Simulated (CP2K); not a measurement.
**PBE/TZV2P-MOLOPT-PBE-GTH (core potential) run of B3H3O3 (SMILES B1OBOBO1)**

What is the energy change on altering one bond length of B3H3O3 at PBE/TZV2P-MOLOPT-PBE-GTH (core potential)? 

The calculation is run with CP2K 2026.2.

1 further run of the same task is left out (set aside as unsound or not needed). Runs told in other sessions of the task aren't counted.

## Step 1: The molecule

B3H3O3: 9 atoms, total charge 0, spin state singlet. As SMILES, `B1OBOBO1`. The shape is that of a PBE0-D4/def2-TZVP optimisation. This is one conformer, not always the lowest.

Bond lengths: B1–O2 1.372 Å, O2–B3 1.372 Å, B3–O4 1.372 Å, O4–B5 1.372 Å, B1–O6 1.372 Å, B5–O6 1.372 Å, B1–H7 1.190 Å, B3–H8 1.190 Å, B5–H9 1.190 Å. Some angles: B1–O2–B3 120.3°, O2–B1–O6 119.7°, O2–B3–O4 119.7°, B3–O4–B5 120.3°, O4–B5–O6 119.7°, B1–O6–B5 120.3°, O2–B1–H7 120.2°, O6–B1–H7 120.2°, O2–B3–H8 120.2°, O4–B3–H8 120.2°.

## Step 2: A single-point energy at PBE/TZV2P-MOLOPT-PBE-GTH (core potential)

Contents of calc.inp:

```
&GLOBAL
    PROJECT calc
    RUN_TYPE ENERGY
    PRINT_LEVEL MEDIUM
&END GLOBAL

&FORCE_EVAL
    METHOD QS
    &DFT
        BASIS_SET_FILE_NAME BASIS_MOLOPT_UZH
        POTENTIAL_FILE_NAME POTENTIAL_UZH
        # Quickstep
        &QS
            METHOD GPW
            EPS_DEFAULT 1.0E-10
        &END QS
        &MGRID
            CUTOFF 400
            REL_CUTOFF 50
            NGRIDS 4
        &END MGRID
        # no periodic images
        &POISSON
            PERIODIC NONE
            POISSON_SOLVER MULTIPOLE
        &END POISSON
        # self-consistent field
        &SCF
            SCF_GUESS ATOMIC
            EPS_SCF 1.0E-06
            MAX_SCF 150
            ADDED_MOS 10
            &DIAGONALIZATION
                ALGORITHM STANDARD
            &END DIAGONALIZATION
            &MIXING
                METHOD BROYDEN_MIXING
                ALPHA 0.3
                NBUFFER 8
            &END MIXING
        &END SCF
        &XC
            &XC_FUNCTIONAL PBE
            &END XC_FUNCTIONAL
        &END XC
        &PRINT
            &MOMENTS
                PERIODIC F
                REFERENCE COM
                MAX_MOMENT 1
            &END MOMENTS
            &MO ON
                ENERGIES T
                OCCUPATION_NUMBERS T
                NDIGITS 6
                &EACH
                    QS_SCF 0
                &END EACH
                ADD_LAST NUMERIC
            &END MO
            &HIRSHFELD OFF
            &END HIRSHFELD
        &END PRINT
    &END DFT
    # atoms, cell and kinds
    &SUBSYS
        # box in angstrom
        &CELL
            ABC 10.7 11.2 9
            PERIODIC NONE
        &END CELL
        &COORD
            UNIT bohr
            B      2.4596675     0.2188303    -0.8025667
            O      1.1580242    -1.9908265    -1.1807009
            B     -1.2980529    -2.2160818    -0.3822916
            O     -2.4517307    -0.2180744     0.7997321
            B     -1.1618036     1.9972515     1.1846693
            O      1.2937065     2.2089009     0.3809688
            H      4.5907117     0.4085588    -1.4977969
            H     -2.4224399    -4.1360436    -0.7133716
            H     -2.1680828     3.7274848     2.2111685
        &END COORD
        &TOPOLOGY
            &CENTER_COORDINATES
            &END CENTER_COORDINATES
        &END TOPOLOGY
        &KIND B
            BASIS_SET TZV2P-MOLOPT-PBE-GTH-q3
            POTENTIAL GTH-PBE-q3
        &END KIND
        &KIND O
            BASIS_SET TZV2P-MOLOPT-PBE-GTH-q6
            POTENTIAL GTH-PBE-q6
        &END KIND
        &KIND H
            BASIS_SET TZV2P-MOLOPT-PBE-GTH-q1
            POTENTIAL GTH-PBE-q1
        &END KIND
    &END SUBSYS
&END FORCE_EVAL
```

Started as:

```
$ OMP_NUM_THREADS=1 cp2k.psmp -i calc.inp -o calc.out
```

What it wrote:

```text
CP2K| version string:                                       CP2K version 2026.2
[...]
 GLOBAL| Method name                                                        CP2K
[...]
 GLOBAL| Run type                                                         ENERGY
[...]
 DFT| Spin restricted Kohn-Sham (RKS) calculation                            RKS
 DFT| Multiplicity                                                             1
[...]
 DFT| Charge                                                                   0
[...]
 FUNCTIONAL| PBE:
 QS| Method:                                                                 GPW
[...]
 QS| Density cutoff [a.u.]:                                                200.0
[...]
 QS| Relative density cutoff [a.u.]:                                        25.0
[...]
                             - Atoms:                                          9
[...]
                             - Spherical basis functions:                    216
[...]
 Number of electrons:                                                         30
[...]
     1 NoMix/Diag. 0.30E+00    3.4     1.26397757       -58.1495985583 -5.81E+01
[...]
    24 Broy./Diag. 0.30E+00    5.4     0.00000096       -58.5557378104  7.17E-07
  *** SCF run converged in    24 steps ***
[...]
  Overlap energy of the core charge distribution:               0.00000907301119
  Self energy of the core charge distribution:               -147.00712020544765
  Core Hamiltonian energy:                                     43.54602146383218
  Hartree energy:                                              59.81898238615451
  Exchange-correlation energy:                                -14.91363052794221
  Total energy:                                               -58.55573781039197
[...]
                     Mulliken Population Analysis
 #  Atom  Element  Kind  Atomic population                           Net charge
       1     B        1          2.384345                              0.615655
       2     O        2          6.589578                             -0.589578
       3     B        1          2.384145                              0.615855
       4     O        2          6.590578                             -0.590578
       5     B        1          2.384475                              0.615525
       6     O        2          6.590069                             -0.590069
       7     H        3          1.025484                             -0.025484
       8     H        3          1.025858                             -0.025858
       9     H        3          1.025468                             -0.025468
 # Total charge                             30.000000                  0.000000
[...]
  Dipole moment [Debye]
    X=  0.5389966E-02 Y= -0.9205725E-03 Z=  0.6094497E-04  Total=      0.0054684
 ENERGY| Total FORCE_EVAL ( QS ) energy [hartree]            -58.555737810391975
[...]
```

Wall time 1.9 min (1 thread of Intel Xeon Platinum 8259CL at 2.50GHz (Skylake/Cascade Lake), shared host); peak memory 1.6 GiB.

## Step 3: The distorted shape at the same level

calc.inp: that of step 2 with these lines changed.

```diff
@@ -1,3 +1,3 @@
 &GLOBAL
-    PROJECT calc
+    PROJECT_NAME calc
     RUN_TYPE ENERGY
@@ -5,5 +5,4 @@
 &END GLOBAL
-
 &FORCE_EVAL
-    METHOD QS
+    METHOD QUICKSTEP
     &DFT
@@ -11,3 +10,2 @@
         POTENTIAL_FILE_NAME POTENTIAL_UZH
-        # Quickstep
         &QS
@@ -21,3 +19,2 @@
         &END MGRID
-        # no periodic images
         &POISSON
@@ -26,3 +23,2 @@
         &END POISSON
-        # self-consistent field
         &SCF
@@ -64,7 +60,5 @@
     &END DFT
-    # atoms, cell and kinds
     &SUBSYS
-        # box in angstrom
         &CELL
-            ABC 10.7 11.2 9
+            ABC 10.8 11.6 9.2
             PERIODIC NONE
@@ -73,10 +67,10 @@
             UNIT bohr
-            B      2.4596675     0.2188303    -0.8025667
-            O      1.1580242    -1.9908265    -1.1807009
-            B     -1.2980529    -2.2160818    -0.3822916
-            O     -2.4517307    -0.2180744     0.7997321
-            B     -1.1618036     1.9972515     1.1846693
-            O      1.2937065     2.2089009     0.3809688
-            H      4.5907117     0.4085588    -1.4977969
-            H     -2.4224399    -4.1360436    -0.7133716
+            B      2.9627788    -0.6462391    -1.3157880
+            O      1.6611354    -2.8558958    -1.6939222
+            B     -0.7949416    -3.0811512    -0.8955129
+            O     -1.9486194    -1.0831438     0.2865108
+            B     -0.6586924     1.1321822     0.6714480
+            O      1.7968177     1.3438315    -0.1322525
+            H      5.0938229    -0.4565106    -2.0110182
+            H     -1.9193287    -5.0011129    -1.2265929
             H     -2.1680828     3.7274848     2.2111685
```

Started as:

```
$ OMP_NUM_THREADS=1 cp2k.psmp -i calc.inp > calc.out 2>&1
```

What it wrote, shortened:

```text
CP2K| version string:                                       CP2K version 2026.2
[...]
 GLOBAL| Method name                                                        CP2K
[...]
 GLOBAL| Run type                                                         ENERGY
[...]
 DFT| Spin restricted Kohn-Sham (RKS) calculation                            RKS
 DFT| Multiplicity                                                             1
[...]
 DFT| Charge                                                                   0
[...]
 FUNCTIONAL| PBE:
 QS| Method:                                                                 GPW
[...]
 QS| Density cutoff [a.u.]:                                                200.0
[...]
 QS| Relative density cutoff [a.u.]:                                        25.0
[...]
                             - Atoms:                                          9
[...]
                             - Spherical basis functions:                    216
[...]
 Number of electrons:                                                         30
[...]
     1 NoMix/Diag. 0.30E+00    3.1     1.37716224       -58.1029488226 -5.81E+01
[...]
    24 Broy./Diag. 0.30E+00    4.5     0.00000080       -58.4899147377  9.17E-07
  *** SCF run converged in    24 steps ***
[...]
  Overlap energy of the core charge distribution:               0.00000733353712
  Self energy of the core charge distribution:               -147.00712020544765
  Core Hamiltonian energy:                                     43.25647278868912
  Hartree energy:                                              60.05317589509836
  Exchange-correlation energy:                                -14.79245054955251
  Total energy:                                               -58.48991473767556
[...]
                     Mulliken Population Analysis
 #  Atom  Element  Kind  Atomic population                           Net charge
       1     B        1          2.393008                              0.606992
       2     O        2          6.587441                             -0.587441
       3     B        1          2.392799                              0.607201
       4     O        2          6.589671                             -0.589671
[...]
  Dipole moment [Debye]
    X=  0.4345468E+00 Y= -0.7334749E+00 Z= -0.4438151E+00  Total=      0.9611390
 ENERGY| Total FORCE_EVAL ( QS ) energy [hartree]            -58.489914737675562
[...]
```

Run time: 1.9 min. Hardware: 1 thread of Intel Xeon Platinum 8259CL at 2.50GHz (Skylake/Cascade Lake), shared host; peak memory 1.7 GiB.

## Step 4: Outcome

Level: PBE/TZV2P-MOLOPT-PBE-GTH (core potential).

| quantity | value |
| --- | --- |
| first shape: total energy | -58.55574 Eh |
| first shape: dipole moment | 0.01 D |
| first shape: HOMO energy | -8.01 eV |
| first shape: LUMO energy | -1.62 eV |
| first shape: HOMO–LUMO gap | 6.38 eV |
| distorted shape: total energy | -58.48991 Eh |
| distorted shape: dipole moment | 0.96 D |
| distorted shape: HOMO energy | -7.23 eV |
| distorted shape: LUMO energy | -1.84 eV |
| distorted shape: HOMO–LUMO gap | 5.39 eV |
| energy change with the B5–H9 bond stretched from 1.190 to 1.786 Å | 1.791 eV |

With the B5–H9 bond stretched from 1.190 to 1.786 Å the energy rises by 1.79 eV (41 kcal/mol). The first shape isn't relaxed at this level, so the change isn't measured from a minimum.
